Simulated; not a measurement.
# CuAs (zincblende): a single-point run

Wanted: a converged single-point run for CuAs (zincblende), and a check of what comes out. The structure is shown as the input types it.

Program: an electronic-structure code. Level of theory: DFT r2SCAN, scalar-relativistic, plane waves, PAW. These are calculated values, not measurements.

**1. The starting structure**

Symmetry: F-43m, No. 216, cubic system. The conventional cell has a = 5.385 Å, b = 5.385 Å, c = 5.385 Å, α = 90.00°, β = 90.00°, γ = 90.00°. Around Cu (site symmetry -43m) lie 4 As at 2.33 Å. Around As (site symmetry -43m) lie 4 Cu at 2.33 Å.

Coordinates:

```cif
data_structure
_symmetry_space_group_name_H-M 'F-43m'
_symmetry_Int_Tables_number 216
_cell_length_a 5.3845
_cell_length_b 5.3845
_cell_length_c 5.3845
_cell_angle_alpha 90.000
_cell_angle_beta 90.000
_cell_angle_gamma 90.000
_cell_volume 156.11
loop_
_atom_site_label
_atom_site_type_symbol
_atom_site_symmetry_multiplicity
_atom_site_Wyckoff_symbol
_atom_site_fract_x
_atom_site_fract_y
_atom_site_fract_z
_atom_site_occupancy
Cu1 Cu 4 a 0.00000 0.00000 0.00000 1
As1 As 4 d 0.25000 0.25000 0.75000 1
```

**2. Input and run**

File input.yaml:

```yaml
crystal:
  lattice:
    - [0.0, 2.692252929, 2.692252929]
    - [2.692252929, 0.0, 2.692252929]
    - [2.692252929, 2.692252929, 0.0]
  atoms:
    - { symbol: Cu, position: [0.0, 0.0, 0.0] }
    - { symbol: As, position: [0.25, 0.25, 0.25] }
basis:
  ecutwfc: 500
  ecutrho_ratio: 4
kpoints:
  mp_grid: { grid: [10, 10, 10] }
hamiltonian:
  xc: r2scan
scf:
  occupations: { method: gaussian, width: 0.05 }
  max_iter: 100
output:
  Forces: true
  stress: true
```

Run with:

```bash
$ dft run input.yaml --threads 2 --pin off --max-ram 2662MiB --backend cpu --events-out ev --progress --plain --runs-dir out
```

Output:

```text
Error: YAML parse error: error: line 20 column 3: unknown field `Forces`, expected one of write_density, write_potential, write_potential_components, volumetric_format, write_bands, fatbands, populations, hubbard, elf, band_densities, bader, dos, optics, efg, charged_corrections, wannier, polarization, topological_invariants, transmission, current_voltage, crpa, pair_interaction, rpa_energy, embedding, core_levels, xc_energy_on_converged_density, boltztrap, local_orbitals, orbitals, eigenstates, states_by_energy, atomic_orbital_hamiltonian, active_space, given_orbital_levels, support_matrices, forces, stress, cutoff_correction, eigenvalues, band_residual_tolerance, publish_guard_bands
  --> <input>:20:3
   |
18 |   max_iter: 100
19 | output:
20 |   Forces: true
   |   ^ unknown field `Forces`, expected one of write_density, write_potential, write_potential_components, volumetric_format, write_bands, fatbands, populations, hubbard, elf, band_densities, bader, dos, optics, efg, charged_corrections, wannier, polarization, topological_invariants, transmission, current_voltage, crpa, pair_interaction, rpa_energy, embedding, core_levels, xc_energy_on_converged_density, boltztrap, local_orbitals, orbitals, eigenstates, states_by_energy, atomic_orbital_hamiltonian, active_space, given_orbital_levels, support_matrices, forces, stress, cutoff_correction, eigenvalues, band_residual_tolerance, publish_guard_bands
21 |   stress: true
   |
```

It took 0.02 s on 2 threads of Intel Xeon Platinum 8488C (Sapphire Rapids), shared host; peak memory 0.029 GiB.

**3. Diagnosis**

The program refused the input before any cycle. It says: «line 20 column 3: unknown field `Forces`, expected one of write_density, write_potential, write_potential_components, volumetric_format, ...»

Look at the input: output.Forces is true. One keyword is written wrongly, so the input can't be read.

Remedy: correct the name of the key.

**4. The mended run**

Other changes include scf.max_iter, output requests.

Changes to input.yaml since step 2:

```diff
@@ -17,5 +17,5 @@
   occupations: { method: gaussian, width: 0.05 }
-  max_iter: 100
 output:
-  Forces: true
+  forces: true
   stress: true
+  eigenvalues: true
```

Run with:

```bash
$ dft run input.yaml --threads 2 --pin off --max-ram 2662MiB --backend cpu --events-out ev --progress --plain --runs-dir out
```

The main lines of its log:

```text
[...]
Basis set: ecut = 500 eV, 965 PW (Γ), exchange–correlation on 120×120×120 points (64 copies of the dense FFT grid, shifted against one another)
[...]
k-points: 47 of 1000 (time reversal used)
[...]
SCF iter   1: F=—  HF=-11495.250665 eV  |F-HF|=—  |Δ(HF+E_count)|=         —  Δρ=2.08e-2  dr2=9.59e-2  dr2_τ=2.85e-3  ethr=1.77e-3  ⟨swp⟩=5.4  Hψ=4127  notcnv=0
preconditioner: auto → LDOS  [metal: Δε(μ)=0.047 eV  Ē_g=10.261 eV  σ=0.050 eV  W_gap=0.43  n_scr=14 (ndim 8)  ℏωp=23.8 eV  f_vac=0.081  D(μ)=1.43/eV (n_scr^D=14)  β→1.0]
SCF iter   2: F=—  HF=-11495.265426 eV  |F-HF|=—  |Δ(HF+E_count)|=   1.48e-2  Δρ=2.10e-2  dr2=8.59e-2  dr2_τ=5.72e-4  ethr=2.82e-4  ⟨swp⟩=2.2  Hψ=2332  notcnv=0  defer=21
[...]
SCF iter   7: F=—  HF=-11495.242327 eV  |F-HF|=—  |Δ(HF+E_count)|=   5.59e-7  Δρ=1.20e-5  dr2=4.71e-8  dr2_τ=1.94e-9  ethr=2.94e-10  ⟨swp⟩=4.7  Hψ=4434  notcnv=0
SCF iter   8: F=-11495.242328 eV  HF=-11495.242328 eV  |F-HF|=1.51e-9  |Δ(HF+E_count)|=   1.05e-7  Δρ=3.85e-6  dr2=3.49e-9  dr2_τ=7.21e-11  ethr=1.38e-10  ⟨swp⟩=2.4  Hψ=3434  notcnv=0
[...]
SCF converged after 8 iterations
Free energy (F): -11495.242328 eV
[...]
E sigma→0 (E₀):  -11495.241418 eV
[...]
Fermi energy:    9.391576 eV
[...]
  P = ⅓ Tr σ = 0.0083 GPa (0.083 kbar)
[...]
```

It took 3 s on 2 threads of Intel Xeon Platinum 8488C (Sapphire Rapids), shared host; peak memory 0.55 GiB.

**5. Outcome**

| quantity | value |
| --- | --- |
| first try | refused |
| cause | a misspelt key |
| second try | converged, 8 SCF cycles |
| energy (zero set by the potentials) | -11495.2423 eV |
| pressure | 0.01 GPa |
| gap on the mesh | none (metal on this mesh) |
| largest force | 0.000 eV/Å |

**Reading.** The second try converges in 8 SCF cycles.
